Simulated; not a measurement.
# Co2C: a trial structure relaxed, part 2 of 2

Where does Co2C go from the start given, cuprite type (Pn-3m, No. 224)?

DFT PBE, scalar-relativistic, plane waves, PAW. The steps go on from the part before.

## 4. The relaxation


File input.yaml:

```yaml
crystal:
  lattice:
    - [4.0917633066, 0.0, 0.0]
    - [0.0, 4.0917633066, 0.0]
    - [0.0, 0.0, 4.0917633066]
  atoms:
    - { symbol: Co, position: [0.25, 0.25, 0.25], spin: 0.92 }
    - { symbol: Co, position: [0.25, 0.75, 0.75], spin: 0.92 }
    - { symbol: Co, position: [0.75, 0.75, 0.25], spin: 0.92 }
    - { symbol: Co, position: [0.75, 0.25, 0.75], spin: 0.92 }
    - { symbol: C, position: [0.0, 0.0, 0.0] }
    - { symbol: C, position: [0.5, 0.5, 0.5] }
basis:
  ecutwfc: 420
kpoints:
  mp_grid: { grid: [10, 10, 10] }
hamiltonian:
  xc: pbe
scf:
  occupations: { method: gaussian, width: 0.1 }
output:
  forces: true
  stress: true
  eigenvalues: true
  populations: true
magnetization:
  spin_polarized: true
relax:
  adjacent_minimum: "off"
  f_tol: 0.01
  max_steps: 80
  cell: { stress_tol: 0.05 }
```

Launch:

```sh
$ dft run input.yaml --threads 1 --pin off --max-ram 2560MiB --backend cpu --events-out ev --progress --plain --runs-dir out
```

Log:

```text
Warning: RAYON_NUM_THREADS=1 ignored (pool sized by the plan → 1); use --threads N
Engine: dft, x86_64-unknown-linux-gnu
Pseudopotentials: kind: paw
Pseudopotential: Co, paw, valence charge 17, recommended cutoff 420 eV (normal), Co.paw
Pseudopotential: C, paw, valence charge 4, recommended cutoff 420 eV (normal), C.paw
Functional definition: PBE
  parameter kappa = 0.804
  parameter beta = 0.06672455060314922
  exchange = pbe_x(kappa = kappa, mu = beta*pi^2/3)
  correlation = pbe_c(beta = beta)
Crystal: 6 atoms, lattice volume = 68.506 Å³
Basis set: ecut = 420 eV, 1357 PW (Γ), exchange–correlation on 60×60×60 points (8 copies of the dense FFT grid, shifted against one another)
Bands: 48, of which v1, the nominal top of the filled ones, is band 38 counted from 1 (37 counted from 0)
Symmetry: 48 space group operations
Space group: Pn-3m (ITA 224), of the structure as read, at distance tolerance 4.1e-5 Å
Magnetic group: BNS 224.110 (UNI 1612), of the structure as read, at distance tolerance 4.1e-5 Å
k-points: 56 of 1000
Non-local potential: Co, projectors of the file, l = 0: 3, l = 1: 2, l = 2: 3, l = 3: 1
Non-local potential: C, projectors of the file, l = 0: 2, l = 1: 2, l = 2: 1
PAW form: soft (Blöchl's): semilocal exchange-correlation on the pseudo side does not see the compensation charge
PAW one-centre angular grid: Co, 590 points (default); XC on 64 Gauss nodes
PAW one-centre angular grid: C, 110 points (default); XC on 64 Gauss nodes
Initial density: superposition of atomic densities (chi_scale 0.1, normalization cell, long waves kept (reshape's long-wave potential 0.00 eV rms))
Starting moments: Σ|m| = 3.68 μB on 4 of 6 sites
Initial wavefunctions: pseudopotential atomic-orbital guess
Functional: x = pbe(κ = 0.804, μ = 0.2195149727645171), c = pbe(β = 0.06672455060314922)
SCF iter   1: F=—  HF=-20999.884156 eV  |F-HF|=—  |Δ(HF+E_count)|=         —  Δρ=7.97e-2 (↑6.41e-2 ↓7.97e-2)  dr2=1.22e1  dr2_m=7.21e-1  M=4.200 μB ∫|m|=4.301 μB  β_m=0.30  ethr=3.10e-3  ⟨swp⟩=6.0  Hψ=17781  notcnv=0
Mixer restart at iter 1: flushing history
preconditioner: auto → Kerker (q_TF=auto, 2.776 Å⁻¹)  [metal: Δε(μ)=0.001 eV  Ē_g=6.549 eV  σ=0.100 eV  W_gap=0.01  n_scr=26 (ndim 8)  ℏωp=29.8 eV  f_vac=0.000  D(μ)=9.36/eV (n_scr^D=146)]
spin=Collinear: Kerker preconditioning applied to the charge; magnetization (m = ρ↑ − ρ↓) channel mixes plain (no charge-response kernel on spin).
SCF iter   2: F=—  HF=-20997.435032 eV  |F-HF|=—  |Δ(HF+E_count)|=    2.45e0  Δρ=4.49e-2 (↑4.49e-2 ↓3.38e-2)  dr2=3.13e0  dr2_m=3.84e-1  M=4.138 μB ∫|m|=4.315 μB  β_m=0.42  ethr=3.10e-3  ⟨swp⟩=2.7  Hψ=9461  notcnv=0  defer=376
SCF iter   3: F=—  HF=-20999.390205 eV  |F-HF|=—  |Δ(HF+E_count)|=    1.96e0  Δρ=1.95e-2 (↑1.95e-2 ↓1.19e-2)  dr2=4.37e-1  dr2_m=5.45e-2  M=3.975 μB ∫|m|=4.306 μB  β_m=0.53  ethr=3.10e-3  ⟨swp⟩=2.2  Hψ=8547  notcnv=0  defer=378
SCF iter   4: F=—  HF=-21000.616078 eV  |F-HF|=—  |Δ(HF+E_count)|=    1.23e0  Δρ=1.50e-2 (↑1.50e-2 ↓1.34e-2)  dr2=4.66e-1  dr2_m=3.78e-3  M=3.875 μB ∫|m|=4.281 μB  β_m=0.73  ethr=5.75e-4  ⟨swp⟩=2.2  Hψ=7561  notcnv=0  defer=399
SCF iter   5: F=—  HF=-21000.897743 eV  |F-HF|=—  |Δ(HF+E_count)|=   2.82e-1  Δρ=8.31e-3 (↑8.31e-3 ↓5.42e-3)  dr2=5.76e-2  dr2_m=1.65e-3  M=3.768 μB ∫|m|=4.213 μB  β_m=0.87  ethr=5.75e-4  ⟨swp⟩=2.0  Hψ=8577  notcnv=0  defer=400
SCF iter   6: F=—  HF=-21000.911053 eV  |F-HF|=—  |Δ(HF+E_count)|=         —  Δρ=3.39e-3 (↑3.39e-3 ↓1.50e-3)  dr2=6.48e-3  dr2_m=9.20e-4  M=3.751 μB ∫|m|=4.189 μB  β_m=0.87  ethr=7.58e-5  ⟨swp⟩=2.0  Hψ=8515  notcnv=0  defer=396
Mixer restart at iter 6: flushing history
SCF iter   7: F=—  HF=-21000.912688 eV  |F-HF|=—  |Δ(HF+E_count)|=   1.64e-3  Δρ=2.52e-3 (↑1.61e-3 ↓2.52e-3)  dr2=6.66e-3  dr2_m=1.49e-4  M=3.741 μB ∫|m|=4.175 μB  β_m=0.71  ethr=8.53e-6  ⟨swp⟩=2.0  Hψ=10338  notcnv=0  defer=397
SCF iter   8: F=—  HF=-21000.911037 eV  |F-HF|=—  |Δ(HF+E_count)|=   1.65e-3  Δρ=8.10e-4 (↑8.10e-4 ↓4.92e-4)  dr2=5.27e-4  dr2_m=2.71e-5  M=3.747 μB ∫|m|=4.180 μB  β_m=0.72  ethr=8.53e-6  ⟨swp⟩=2.1  Hψ=8233  notcnv=0  defer=397
SCF iter   9: F=—  HF=-21000.911020 eV  |F-HF|=—  |Δ(HF+E_count)|=   1.69e-5  Δρ=2.61e-4 (↑2.61e-4 ↓1.52e-4)  dr2=4.53e-5  dr2_m=6.42e-6  M=3.745 μB ∫|m|=4.177 μB  β_m=0.86  ethr=6.94e-7  ⟨swp⟩=2.3  Hψ=7411  notcnv=0  defer=397
SCF iter  10: F=—  HF=-21000.911027 eV  |F-HF|=—  |Δ(HF+E_count)|=   6.91e-6  Δρ=6.01e-5 (↑3.49e-5 ↓6.01e-5)  dr2=5.40e-6  dr2_m=2.68e-7  M=3.744 μB ∫|m|=4.176 μB  β_m=0.90  ethr=5.96e-8  ⟨swp⟩=2.6  Hψ=9510  notcnv=0  defer=397
SCF iter  11: F=—  HF=-21000.911027 eV  |F-HF|=—  |Δ(HF+E_count)|=   7.52e-7  Δρ=3.24e-5 (↑1.51e-5 ↓3.24e-5)  dr2=7.88e-7  dr2_m=7.50e-8  M=3.745 μB ∫|m|=4.177 μB  β_m=0.95  ethr=7.10e-9  ⟨swp⟩=2.0  Hψ=7520  notcnv=0  defer=397
SCF iter  12: F=—  HF=-21000.911028 eV  |F-HF|=—  |Δ(HF+E_count)|=   2.05e-7  Δρ=1.60e-5 (↑7.43e-6 ↓1.60e-5)  dr2=2.59e-7  dr2_m=2.49e-8  M=3.745 μB ∫|m|=4.177 μB  β_m=0.97  ethr=1.04e-9  ⟨swp⟩=1.0  Hψ=5376  notcnv=0  defer=397
SCF iter  13: F=—  HF=-21000.911028 eV  |F-HF|=—  |Δ(HF+E_count)|=   3.30e-8  Δρ=3.76e-6 (↑3.76e-6 ↓2.57e-6)  dr2=6.75e-9  dr2_m=6.28e-10  M=3.745 μB ∫|m|=4.177 μB  β_m=0.99  ethr=3.41e-10  ⟨swp⟩=2.0  Hψ=7703  notcnv=0  defer=397
SCF iter  14: F=-21000.911028 eV  HF=-21000.911028 eV  |F-HF|=1.37e-9  |Δ(HF+E_count)|=  1.02e-10  Δρ=1.41e-6 (↑5.46e-7 ↓1.41e-6)  dr2=1.80e-9  dr2_m=2.55e-10  M=3.745 μB ∫|m|=4.177 μB  ethr=8.88e-12  ⟨swp⟩=7.5  Hψ=18161  notcnv=0
SCF 1 converged in 14 iterations: F = -21000.911028 eV  dr2 = 1.80e-9
relax step   1: F+E_penalty+E_count = -21000.91102765 eV  Δ(F+E_penalty+E_count) = +0.000e0 eV  max|allowed force component| = 1.696e-17 eV/Å  Δτ_max = 0.0000 Å  P = +0.611 GPa  Ω = 68.506 Å³  (14 SCF iters, dr2 threshold 1.00e-7 eV, accepted)
[... 16 lines left out ...]
relax step   2: F+E_penalty+E_count = -21000.91114805 eV  Δ(F+E_penalty+E_count) = -1.204e-4 eV  max|allowed force component| = 1.141e-16 eV/Å  Δτ_max = 0.0000 Å  P = +0.322 GPa  Ω = 68.621 Å³  energy of the carried Pulay correction = -2.120e-4 eV  (9 SCF iters, dr2 threshold 6.00e-7 eV, accepted)
[... 13 lines left out ...]
relax step   3: F+E_penalty+E_count = -21000.91103881 eV  Δ(F+E_penalty+E_count) = +1.092e-4 eV  max|allowed force component| = 1.295e-16 eV/Å  Δτ_max = 0.0000 Å  P = -0.000 GPa  Ω = 68.749 Å³  energy of the carried Pulay correction = -4.490e-4 eV  (9 SCF iters, dr2 threshold 2.60e-7 eV, accepted)
[... 13 lines left out ...]
relax step   4: F+E_penalty+E_count = -21000.91148435 eV  Δ(F+E_penalty+E_count) = -4.455e-4 eV  max|allowed force component| = 1.388e-16 eV/Å  Δτ_max = 0.0000 Å  P = +0.009 GPa  Ω = 68.749 Å³  stress off target by 8.61e-3 GPa  SCF on the basis re-selected at this cell (its energy is not comparable with the rows above)  (9 SCF iters)
basis re-selected at this cell: Δ(F+E_penalty+E_count) = -4.455e-4 eV, ΔP = +0.009 GPa vs the last step (what re-selecting the basis moved, of the pressure what is left beyond the Pulay correction that the steps carried, after the strain that the cell walked since its last selection, with what the two solves' SCF thresholds leave and, on support functions, any second-order correction that the steps lacked; it is no measure of the basis error at this ecutwfc). This SCF's stress stands 8.61e-3 GPa from its target on what of the cell is left free (relax.cell.stress_tol is 5.00e-2 GPa) and its largest allowed force component is 1.39e-16 eV/Å (relax.f_tol is 1.00e-2 eV/Å): within both
SCF converged after 9 iterations
Magnetization: 3.7610 μB (39.8805 up, 36.1195 down)
Absolute magnetization: 4.1982 μB (∫|ρ↑−ρ↓|, with the PAW one-centre terms)
Spin contamination: 0.0755 ħ² per cell (⟨S²⟩ above its minimum at these occupations)
Per-site moments (μB) at R_I (Å): [(0.892996478740018, 0.7317220067125487), (0.8929964787400176, 0.7317220067125486), (0.8929964787400181, 0.7317220067125486), (0.8929964787400175, 0.7317220067125486), (-0.04518478199170834, 0.7317220067125488), (-0.04518478199170814, 0.7317220067125486)]
Free energy (F): -21000.911484 eV
Harris-Foulkes:  -21000.911484 eV  (|F-HF|=3.64e-12)
Internal energy: -21000.860056 eV  (E = F + TS)
E sigma→0 (E₀):  -21000.885770 eV
Entropy (-TS):   -0.051429 eV (-8.571 meV/atom)
Fermi energy:    12.964003 eV
--- Per-component energies (eV) ---
  E_band       = -1315.080541
  E_kinetic    = 1984.788876
  E_local      = -13678.305617  (includes V_loc(G=0)·N_el)
  E_nonlocal   = 1885.115008
  E_hartree    = 5701.078050
  E_xc         = -726.649602
  E_vxc        = -932.383382  (∫ρ·V_xc dr)
  E_paw        = -6263.819567  (= ΣΔE_a)
  E_vpaw       = -1976.451594  (= ΣTr[D̂ρ^β])
  E_aug_tail   = 0.000192  (compensation charges beyond the density's cutoff)
  E_ewald      = -9903.067395
  E_smearing   = -0.051429  (= −TS)
  E_closure    = -0.000000  (closes the sum)
  Σ components = -21000.911484   (vs F -21000.911484, Δ=0.00e0)
--- Forces (eV/Å), atoms counted from 1 ---
  atom   1  Co    -0.00000000     0.00000000    -0.00000000
  atom   2  Co    -0.00000000    -0.00000000    -0.00000000
  atom   3  Co     0.00000000    -0.00000000    -0.00000000
  atom   4  Co    -0.00000000    -0.00000000    -0.00000000
  atom   5  C     -0.00000000    -0.00000000    -0.00000000
  atom   6  C      0.00000000     0.00000000     0.00000000
  max |Σ_I F_I| component: 5.55e-17 eV/Å
--- Stress (GPa, compression-positive) ---
        0.008614       0.000000      -0.000000
        0.000000       0.008614       0.000000
       -0.000000       0.000000       0.008614
  P = ⅓ Tr σ = 0.0086 GPa (0.086 kbar)
--- Band table (eV; the first three rows and the last of 112) ---
  k-point 0 ↑: bands = ["-82.5588", "-82.5493", "-82.5493", "-82.5493", "-46.2714", "-46.2149", "-46.2149", "-46.2149", "-45.6863", "-45.6863", "-45.6528", "-45.6528", "-45.6528", "-45.6396", "-45.6396", "-45.6396", "-0.0729", "3.2963", "6.6458", "6.6458", "6.6458", "8.3491", "9.7501", "9.7501", "10.2303", "10.2303", "10.2303", "11.5924", "11.5924", "11.6072", "11.6072", "11.6072", "11.7790", "11.7790", "11.7790", "12.0502", "12.0502", "12.0502", "12.3144", "12.3144", "12.3144", "14.4195", "14.4195", "15.5984", "15.5984", "15.5984", "19.8576", "23.5557"]
[... 3 lines left out ...]
--- Relaxed structure (3 steps of the walk, 3 accepted, 1 SCFs on fresh bases) ---
  F+E_penalty+E_count = -21000.91148435 eV   max|allowed force component| = 1.388e-16 eV/Å   (the final SCF, on the basis selected at the relaxed cell)
  cell:  # Å, volume = 68.7487 Å³
    - [4.096580824702674, -1.3240768367662246e-34, -1.0833355937178202e-34]
    - [-1.3240768367662246e-34, 4.096580824702674, 4.012354050806741e-36]
    - [-1.163582674733955e-34, 8.024708101613482e-36, 4.096580824702674]
  atoms:
    - { symbol: Co, position: [0.24999999999999997, 0.24999999999999997, 0.24999999999999997] }
    - { symbol: Co, position: [0.24999999999999997, 0.7499999999999998, 0.7499999999999998] }
    - { symbol: Co, position: [0.7499999999999998, 0.7499999999999998, 0.24999999999999997] }
    - { symbol: Co, position: [0.7499999999999998, 0.24999999999999997, 0.7499999999999998] }
    - { symbol: C, position: [-1.5870793956730806e-35, 1.1366195318006244e-35, -1.743616751996105e-35] }
    - { symbol: C, position: [0.49999999999999994, 0.49999999999999994, 0.49999999999999994] }
--- Löwdin populations: 6 sites ---
  site symbol       q [e]    m [muB]
     0     Co     16.4577     0.9803
     1     Co     16.4577     0.9803
     2     Co     16.4577     0.9803
     3     Co     16.4577     0.9803
     4      C      4.8209    -0.0521
     5      C      4.8209    -0.0521
  spilling = 0.006939 (of n_electrons = 76.000000)
```

It took 1.8 min on 1 thread of Intel Xeon Platinum 8375C at 2.90GHz (Ice Lake), shared host; peak memory 0.61 GiB.

Step by step:

| step | energy from step 1 (eV/cell) | largest force component (eV/Å) | pressure (GPa) | volume (Å³) |
| --- | --- | --- | --- | --- |
| 1 | 0.0000 | 0.0000 | 0.61 | 68.51 |
| 2 | -0.0001 | 0.0000 | 0.32 | 68.62 |
| 3 | 0.0000 | 0.0000 | 0.00 | 68.75 |
| 4 | -0.0005 | 0.0000 | 0.01 | 68.75 |

Step 1 is the start. Step 4 repeats the geometry before it on a plane-wave basis chosen anew for that cell, so its energy need not be comparable with the rows above.

|  | before | after | change |
| --- | --- | --- | --- |
| a (Å) | 4.092 | 4.097 | +0.1 % |
| b (Å) | 4.092 | 4.097 | +0.1 % |
| c (Å) | 4.092 | 4.097 | +0.1 % |
| volume (Å³/atom) | 11.42 | 11.46 | +0.4 % |
| shortest distance (Å) | 1.772 | 1.774 | +0.1 % |
| space group (0.01 Å) | Pn-3m | Pn-3m | same |

The run keeps the 48 symmetry operations of the start, so it could not have lowered the symmetry.

Site by site:

```
atom  moment in the atom's sphere (μB)  Löwdin electrons
 Co1                              0.89             16.46
 Co2                              0.89             16.46
 Co3                              0.89             16.46
 Co4                              0.89             16.46
  C5                             -0.05              4.82
  C6                             -0.05              4.82
```

The Löwdin counts miss 0.53 of the 76 electrons, which the atomic orbitals do not span, so they are no charges.

## 5. Results

The summary covers parts 1 to 2. Changes of volume or cell count from the first structure of part 1.

Formation energies count from the elements, computed with the same settings in runs not shown here.

| quantity | value |
| --- | --- |
| cell | a = 4.097 Å, b = 4.097 Å, c = 4.097 Å, α = 90.00°, β = 90.00°, γ = 90.00° |
| space group | Pn-3m (No. 224) |
| volume | 11.46 Å³/atom |
| gap on the mesh | none (metal) |
| formation energy from the elements | +0.935 eV/atom |
| largest moment | 0.89 μB |

The space group stayed Pn-3m, and from the first guess the volume went from 9.98 to 11.46 Å³/atom. The formation energy of +0.94 eV/atom is positive, so the elements lie lower than this structure; another structure of the compound can lie lower.
